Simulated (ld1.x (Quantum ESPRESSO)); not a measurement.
# A PAW potential for iodine, from input to tests, part 2 of 2

Aim: build the potential from the settings below, then test how well it stands in for the atom: other configurations, scattering, ghost states and the plane-wave cutoff that it needs.

ld1.x (Quantum ESPRESSO) 7.5; PBE, scalar-relativistic. The steps go on from the part before.

**3. Configuration tests**

The input, I.test.in:

```
 &input
   title='I', zed=53., rel=1, dft='PBE', iswitch=2,
   config='[Kr] 4d10 5s1 5p6'
 /
 &test
   file_pseudo='I.UPF', nconf=8,
   configts(1)='4s2 4p6 4d10 5s1 5p6',
   configts(2)='4s2 4p6 4d10 5s2 5p5',
   configts(3)='4s2 4p6 4d10 5s2 5p4',
   configts(4)='4s2 4p6 4d10 5s2 5p3',
   configts(5)='4s2 4p6 4d10 5s2 5p2',
   configts(6)='4s2 4p6 4d10 5s2 5p4.5',
   configts(7)='4s2 4p6 4d10 5s2 5p5.3',
   configts(8)='4s2 4p5 4d10 5s2 5p5'
 /
```

Command:

```console
ld1.x < I.test.in > I.test.out
```

I.test.out, the pseudopotential blocks, each with the warnings that came before it:

```text
     ---------------------- Testing the pseudopotential ----------------------

     I
     scalar relativistic calculation

     atomic number is 53.00   valence charge is 25.00
     dft =SLA  PW   PBX  PBC   lsd =0 sic =0 latt =0  beta=0.20 tr2=1.0E-14
     mesh =1247 r(mesh) =  99.95380 xmin = -7.00 dx = 0.01250

     n l     nl             e AE (Ry)        e PS (Ry)    De AE-PS (Ry)
     1 0     4S   1( 2.00)      -13.37449      -13.37402       -0.00048
     2 1     4P   1( 6.00)       -9.47631       -9.47585       -0.00046
     3 2     4D   1(10.00)       -3.79157       -3.79120       -0.00037
     2 0     5S   1( 1.00)       -1.33222       -1.33212       -0.00010
     3 1     5P   1( 6.00)       -0.55997       -0.55993       -0.00004

     eps = 4.0E-15  iter =  9

     Etot =  -14232.034993 Ry,   -7116.017496 Ha, -193636.700626 eV
     Etotps =  -902.204672 Ry,    -451.102336 Ha,  -12275.119899 eV

     Ekin =     761.184093 Ry,     380.592046 Ha,   10356.437175 eV
     Encl =   -1784.906102 Ry,    -892.453051 Ha,  -24284.884682 eV
     Ehrt =     483.434785 Ry,     241.717393 Ha,    6577.465333 eV
     Ecxc =    -361.917447 Ry,    -180.958724 Ha,   -4924.137726 eV
     (Ecc =     -32.393082 Ry,     -16.196541 Ha,    -440.730331 eV)

     ---------------------- End of pseudopotential test ----------------------

     ---------------------- Testing the pseudopotential ----------------------

     I
     scalar relativistic calculation

     atomic number is 53.00   valence charge is 25.00
     dft =SLA  PW   PBX  PBC   lsd =0 sic =0 latt =0  beta=0.20 tr2=1.0E-14
     mesh =1247 r(mesh) =  99.95380 xmin = -7.00 dx = 0.01250

     n l     nl             e AE (Ry)        e PS (Ry)    De AE-PS (Ry)
     1 0     4S   1( 2.00)      -13.27346      -13.27412        0.00065
     2 1     4P   1( 6.00)       -9.37618       -9.37859        0.00241
     3 2     4D   1(10.00)       -3.69545       -3.69683        0.00138
     2 0     5S   1( 2.00)       -1.27940       -1.27969        0.00029
     3 1     5P   1( 5.00)       -0.52079       -0.52079       -0.00000

     eps = 3.2E-15  iter = 15

     Etot =  -14232.800439 Ry,   -7116.400219 Ha, -193647.115053 eV
     Etotps =  -902.970272 Ry,    -451.485136 Ha,  -12285.536415 eV
     dEtot_ae =      -0.765446 Ry
     dEtot_ps =      -0.765600 Ry,   Delta E=       0.000154 Ry

     Ekin =     762.022469 Ry,     381.011234 Ha,   10367.843861 eV
     Encl =   -1788.460645 Ry,    -894.230322 Ha,  -24333.246694 eV
     Ehrt =     485.491461 Ry,     242.745731 Ha,    6605.447839 eV
     Ecxc =    -362.023557 Ry,    -181.011779 Ha,   -4925.581420 eV
     (Ecc =     -32.393082 Ry,     -16.196541 Ha,    -440.730331 eV)

     ---------------------- End of pseudopotential test ----------------------

     ---------------------- Testing the pseudopotential ----------------------

     I
     scalar relativistic calculation

     atomic number is 53.00   valence charge is 25.00
     dft =SLA  PW   PBX  PBC   lsd =0 sic =0 latt =0  beta=0.20 tr2=1.0E-14
     mesh =1247 r(mesh) =  99.95380 xmin = -7.00 dx = 0.01250

     n l     nl             e AE (Ry)        e PS (Ry)    De AE-PS (Ry)
     1 0     4S   1( 2.00)      -13.97663      -13.97687        0.00023
     2 1     4P   1( 6.00)      -10.07894      -10.08114        0.00220
     3 2     4D   1(10.00)       -4.39627       -4.39736        0.00108
     2 0     5S   1( 2.00)       -1.92933       -1.92948        0.00015
     3 1     5P   1( 4.00)       -1.12812       -1.12798       -0.00014

     eps = 2.1E-15  iter = 18

     Etot =  -14231.982320 Ry,   -7115.991160 Ha, -193635.983973 eV
     Etotps =  -902.151985 Ry,    -451.075993 Ha,  -12274.403063 eV
     dEtot_ae =       0.052673 Ry
     dEtot_ps =       0.052686 Ry,   Delta E=      -0.000013 Ry

     Ekin =     761.162755 Ry,     380.581378 Ha,   10356.146867 eV
     Encl =   -1770.537313 Ry,    -885.268656 Ha,  -24089.387343 eV
     Ehrt =     468.659486 Ry,     234.329743 Ha,    6376.437145 eV
     Ecxc =    -361.436914 Ry,    -180.718457 Ha,   -4917.599732 eV
     (Ecc =     -32.393082 Ry,     -16.196541 Ha,    -440.730331 eV)

     ---------------------- End of pseudopotential test ----------------------

     ---------------------- Testing the pseudopotential ----------------------

     I
     scalar relativistic calculation

     atomic number is 53.00   valence charge is 25.00
     dft =SLA  PW   PBX  PBC   lsd =0 sic =0 latt =0  beta=0.20 tr2=1.0E-14
     mesh =1247 r(mesh) =  99.95380 xmin = -7.00 dx = 0.01250

     n l     nl             e AE (Ry)        e PS (Ry)    De AE-PS (Ry)
     1 0     4S   1( 2.00)      -14.77297      -14.77280       -0.00018
     2 1     4P   1( 6.00)      -10.87440      -10.87660        0.00220
     3 2     4D   1(10.00)       -5.18798       -5.18885        0.00087
     2 0     5S   1( 2.00)       -2.64620       -2.64615       -0.00004
     3 1     5P   1( 3.00)       -1.79929       -1.79894       -0.00036

     eps = 1.5E-15  iter = 16

     Etot =  -14230.523651 Ry,   -7115.261826 Ha, -193616.137782 eV
     Etotps =  -900.693155 Ry,    -450.346578 Ha,  -12254.554665 eV
     dEtot_ae =       1.511341 Ry
     dEtot_ps =       1.511517 Ry,   Delta E=      -0.000176 Ry

     Ekin =     759.590019 Ry,     379.795010 Ha,   10334.748704 eV
     Encl =   -1749.914759 Ry,    -874.957379 Ha,  -23808.803198 eV
     Ehrt =     450.397602 Ry,     225.198801 Ha,    6127.971560 eV
     Ecxc =    -360.766018 Ry,    -180.383009 Ha,   -4908.471731 eV
     (Ecc =     -32.393082 Ry,     -16.196541 Ha,    -440.730331 eV)

     ---------------------- End of pseudopotential test ----------------------

     ---------------------- Testing the pseudopotential ----------------------

     I
     scalar relativistic calculation

     atomic number is 53.00   valence charge is 25.00
     dft =SLA  PW   PBX  PBC   lsd =0 sic =0 latt =0  beta=0.20 tr2=1.0E-14
     mesh =1247 r(mesh) =  99.95380 xmin = -7.00 dx = 0.01250

     n l     nl             e AE (Ry)        e PS (Ry)    De AE-PS (Ry)
     1 0     4S   1( 2.00)      -15.64677      -15.64641       -0.00036
     2 1     4P   1( 6.00)      -11.74675      -11.74944        0.00269
     3 2     4D   1(10.00)       -6.05451       -6.05546        0.00095
     2 0     5S   1( 2.00)       -3.41498       -3.41475       -0.00023
     3 1     5P   1( 2.00)       -2.52054       -2.51993       -0.00061

     eps = 7.7E-15  iter = 15

     Etot =  -14228.368071 Ry,   -7114.184035 Ha, -193586.809613 eV
     Etotps =  -898.537457 Ry,    -449.268728 Ha,  -12225.224899 eV
     dEtot_ae =       3.666922 Ry
     dEtot_ps =       3.667215 Ry,   Delta E=      -0.000293 Ry

     Ekin =     757.240395 Ry,     378.620197 Ha,   10302.780429 eV
     Encl =   -1726.930084 Ry,    -863.465042 Ha,  -23496.080767 eV
     Ehrt =     431.189020 Ry,     215.594510 Ha,    5866.625480 eV
     Ecxc =    -360.036787 Ry,    -180.018394 Ha,   -4898.550041 eV
     (Ecc =     -32.393082 Ry,     -16.196541 Ha,    -440.730331 eV)

     ---------------------- End of pseudopotential test ----------------------

     ---------------------- Testing the pseudopotential ----------------------

     I
     scalar relativistic calculation

     atomic number is 53.00   valence charge is 25.00
     dft =SLA  PW   PBX  PBC   lsd =0 sic =0 latt =0  beta=0.20 tr2=1.0E-14
     mesh =1247 r(mesh) =  99.95380 xmin = -7.00 dx = 0.01250

     n l     nl             e AE (Ry)        e PS (Ry)    De AE-PS (Ry)
     1 0     4S   1( 2.00)      -13.61202      -13.61247        0.00045
     2 1     4P   1( 6.00)       -9.71458       -9.71688        0.00229
     3 2     4D   1(10.00)       -4.03310       -4.03433        0.00123
     2 0     5S   1( 2.00)       -1.59469       -1.59492        0.00023
     3 1     5P   1( 4.50)       -0.81530       -0.81524       -0.00006

     eps = 9.1E-15  iter = 10

     Etot =  -14232.467336 Ry,   -7116.233668 Ha, -193642.582956 eV
     Etotps =  -902.637087 Ry,    -451.318543 Ha,  -12281.003207 eV
     dEtot_ae =      -0.432343 Ry
     dEtot_ps =      -0.432415 Ry,   Delta E=       0.000072 Ry

     Ekin =     761.676948 Ry,     380.838474 Ha,   10363.142808 eV
     Encl =   -1779.866757 Ry,    -889.933378 Ha,  -24216.320894 eV
     Ehrt =     477.295517 Ry,     238.647759 Ha,    6493.936337 eV
     Ecxc =    -361.742795 Ry,    -180.871397 Ha,   -4921.761458 eV
     (Ecc =     -32.393082 Ry,     -16.196541 Ha,    -440.730331 eV)

     ---------------------- End of pseudopotential test ----------------------

     ---------------------- Testing the pseudopotential ----------------------

     I
     scalar relativistic calculation

     atomic number is 53.00   valence charge is 25.00
     dft =SLA  PW   PBX  PBC   lsd =0 sic =0 latt =0  beta=0.20 tr2=1.0E-14
     mesh =1247 r(mesh) =  99.95380 xmin = -7.00 dx = 0.01250

     n l     nl             e AE (Ry)        e PS (Ry)    De AE-PS (Ry)
     1 0     4S   1( 2.00)      -13.08460      -13.08536        0.00076
     2 1     4P   1( 6.00)       -9.18736       -9.18985        0.00249
     3 2     4D   1(10.00)       -3.50690       -3.50836        0.00146
     2 0     5S   1( 2.00)       -1.10122       -1.10153        0.00031
     3 1     5P   1( 5.30)       -0.35438       -0.35440        0.00002

     eps = 6.6E-15  iter = 15

     Etot =  -14232.931472 Ry,   -7116.465736 Ha, -193648.897846 eV
     Etotps =  -903.101338 Ry,    -451.550669 Ha,  -12287.319665 eV
     dEtot_ae =      -0.896479 Ry
     dEtot_ps =      -0.896666 Ry,   Delta E=       0.000187 Ry

     Ekin =     762.153712 Ry,     381.076856 Ha,   10369.629524 eV
     Encl =   -1793.223914 Ry,    -896.611957 Ha,  -24398.054275 eV
     Ehrt =     490.146460 Ry,     245.073230 Ha,    6668.782316 eV
     Ecxc =    -362.177596 Ry,    -181.088798 Ha,   -4927.677230 eV
     (Ecc =     -32.393082 Ry,     -16.196541 Ha,    -440.730331 eV)

     ---------------------- End of pseudopotential test ----------------------

     Warning: n=2, l=1 expected 0 nodes, found 1
     ---------------------- Testing the pseudopotential ----------------------

     I
     scalar relativistic calculation

     atomic number is 53.00   valence charge is 25.00
     dft =SLA  PW   PBX  PBC   lsd =0 sic =0 latt =0  beta=0.20 tr2=1.0E-14
     mesh =1247 r(mesh) =  99.95380 xmin = -7.00 dx = 0.01250

     n l     nl             e AE (Ry)        e PS (Ry)    De AE-PS (Ry)
     1 0     4S   1( 2.00)      -14.64197      -14.63003       -0.01194  !
     2 1     4P   1( 5.00)      -10.71152      -10.68277       -0.02875  !
     3 2     4D   1(10.00)       -4.95516       -4.93712       -0.01804  !
     2 0     5S   1( 2.00)       -2.09515       -2.09058       -0.00457
     3 1     5P   1( 5.00)       -1.23657       -1.23640       -0.00017

     eps = 8.0E-16  iter = 27

     Etot =  -14222.775261 Ry,   -7111.387630 Ha, -193510.715557 eV
     Etotps =  -892.949629 Ry,    -446.474815 Ha,  -12149.198627 eV
     dEtot_ae =       9.259732 Ry
     dEtot_ps =       9.255043 Ry,   Delta E=       0.004689 Ry

     Ekin =     748.144400 Ry,     374.072200 Ha,   10179.023118 eV
     Encl =   -1738.459413 Ry,    -869.229707 Ha,  -23652.945286 eV
     Ehrt =     457.517758 Ry,     228.758879 Ha,    6224.846216 eV
     Ecxc =    -360.152374 Ry,    -180.076187 Ha,   -4900.122676 eV
     (Ecc =     -32.393082 Ry,     -16.196541 Ha,    -440.730331 eV)

     ---------------------- End of pseudopotential test ----------------------
```

The tests as a table, with energies relative to 4s2 4p6 4d10 5s1 5p6. A star marks tests that logged a warning.

```csv
valence configuration,charge,ΔE all-electron (eV),error AE − PS (meV)
4s2 4p6 4d10 5s2 5p5,0,-10.414,+2.1
4s2 4p6 4d10 5s2 5p4,+1,0.717,-0.2
4s2 4p6 4d10 5s2 5p3,+2,20.563,-2.4
4s2 4p6 4d10 5s2 5p2,+3,49.891,-4.0
4s2 4p6 4d10 5s2 5p4.5,+0.5,-5.882,+1.0
4s2 4p6 4d10 5s2 5p5.3,-0.3,-12.197,+2.5
4s2 4p5 4d10 5s2 5p5 *,+1,125.985,+64
```

**4. Does it scatter like the atom?**

Taken from the files of the generation run. The phase is arctan(r·u′/u) with u = r·R, unwrapped, with energies in Ry. A pole is an energy at which the radial function vanishes at the test radius. The pseudo phase is shifted by a multiple of π to meet the all-electron one at the reference energy. Levels narrower than the energy grid can be missing from the poles. The last column is the largest difference on the grid between −1 and +1 Ry.

| channel | radius (bohr) | reference (Ry) | poles AE | poles PS | window around the reference with phases within 0.05 rad (Ry) | largest difference near zero (rad) |
| --- | --- | --- | --- | --- | --- | --- |
| s | 1.75 | -1.33 | -13.31, 4.53 | -13.31, 4.42 | the whole range | 0.001 |
| p | 1.75 | -0.56 | -9.34 | -9.34 | the whole range | 0.010 |
| d | 1.75 | -3.79 | -3.35 | -3.35 | below 3.0 | 0.003 |

Phases (rad) along the scan:

```
E (Ry)    p AE    p PS    s AE    s PS
-15.00   1.406   1.405   1.393   1.393
-14.04   1.398   1.397   1.364   1.364
-13.08   1.388   1.387  -1.688  -1.688
-12.12   1.374   1.373  -1.742  -1.742
-11.16   1.352   1.351  -1.760  -1.760
-10.20   1.286   1.285  -1.775  -1.776
 -9.24  -1.627  -1.627  -1.792  -1.792
 -8.28  -1.748  -1.749  -1.813  -1.813
 -7.32  -1.783  -1.784  -1.838  -1.838
 -6.36  -1.811  -1.813  -1.872  -1.872
 -5.40  -1.843  -1.844  -1.919  -1.920
 -4.44  -1.883  -1.885  -1.993  -1.993
 -3.48  -1.940  -1.941  -2.120  -2.121
 -2.52  -2.027  -2.029  -2.389  -2.389
 -1.56  -2.184  -2.185  -3.048  -3.048
 -0.60  -2.522  -2.522  -3.914  -3.914
  0.36  -3.269  -3.273  -4.321  -4.321
  1.32  -4.005  -4.018  -4.497  -4.498
  2.28  -4.337  -4.352  -4.593  -4.595
  3.24  -4.493  -4.510  -4.654  -4.657
  4.20  -4.581  -4.602  -4.699  -4.703
```

**5. Plane-wave convergence, by spherical Bessel functions**

This step uses the generator's waves and projectors in a separate script. Basis: spherical Bessel functions vanishing at 20 bohr, q² up to the cutoff; potential fixed at the reference.

All-electron valence levels (Ry): 4s -13.3745, 5s -1.3322, 4p -9.4763, 5p -0.5600, 4d -3.7916. The lowest levels of each channel (Ry) by cutoff; the last column sums, over occupied levels, occupation times the distance from the level at 400 Ry. A positive value at high cutoff is not a bound level.

```
cutoff (Ry)      s #1     s #2     p #1     p #2     d #1    f #1  Σ f·Δε (mRy)
          8  -10.4879  -0.7190  -1.8852  -0.0806  -0.3919  0.1158       88807.3
         15  -12.3924  -1.0538  -8.2650  -0.5336  -1.7117  0.1158       30468.6
         25  -13.1915  -1.2497  -9.4472  -0.5596  -3.2305  0.1158        6236.8
         40  -13.3677  -1.3175  -9.4751  -0.5599  -3.7674  0.1158         278.6
         60  -13.3738  -1.3299  -9.4762  -0.5600  -3.7905  0.1158          16.1
         80  -13.3743  -1.3320  -9.4763  -0.5600  -3.7912  0.1158           5.1
         90  -13.3745  -1.3322  -9.4763  -0.5600  -3.7915  0.1158           2.1
        120  -13.3745  -1.3322  -9.4763  -0.5600  -3.7915  0.1158           1.1
        140  -13.3746  -1.3323  -9.4763  -0.5600  -3.7916  0.1158           0.4
        180  -13.3746  -1.3323  -9.4763  -0.5600  -3.7916  0.1158           0.3
        400  -13.3746  -1.3323  -9.4763  -0.5600  -3.7916  0.1158           0.0
```

The sum stays within 10 mRy from 80 Ry and within 1 mRy from 140 Ry. The sum leaves out empty levels, which can need more. Ghost test: no level below the all-electron spectrum of its channel (s, p, d, f tested).

**6. Results**

This closing draws on all 2 parts.

```
                                                quantity                                                           value
               cutoffs for 10 and 1 mRy, occupied levels                                                80 Ry and 140 Ry
                                            bound ghosts                                                      none found
                            largest test error (AE − PS)  +64 meV, for 4s2 4p5 4d10 5s2 5p5 (this test logged a warning)
largest phase difference near zero energy, channels read                                                       0.010 rad
         lowest eigenvalue of the overlap (Bessel basis)                                                       0.173 (s)
```

What this shows: By total energies transferability is fair: the largest error is 64 meV on 126.0 eV, for 4s2 4p5 4d10 5s2 5p5. That test lies far up in energy; among those under 40 eV, nearer to bonding, the largest error is 2.5 meV. It counts as hard, with 80 Ry needed at the looser tolerance. The Bessel-basis test finds no level below the valence levels. Near zero energy the phases of the channels with partial waves agree within 0.010 rad. All of this concerns the isolated atom, not yet a solid.

Cost: the run behind this took 3.1 s on one thread of Intel Xeon Platinum 8488C. The machine was shared, so the time is rough.
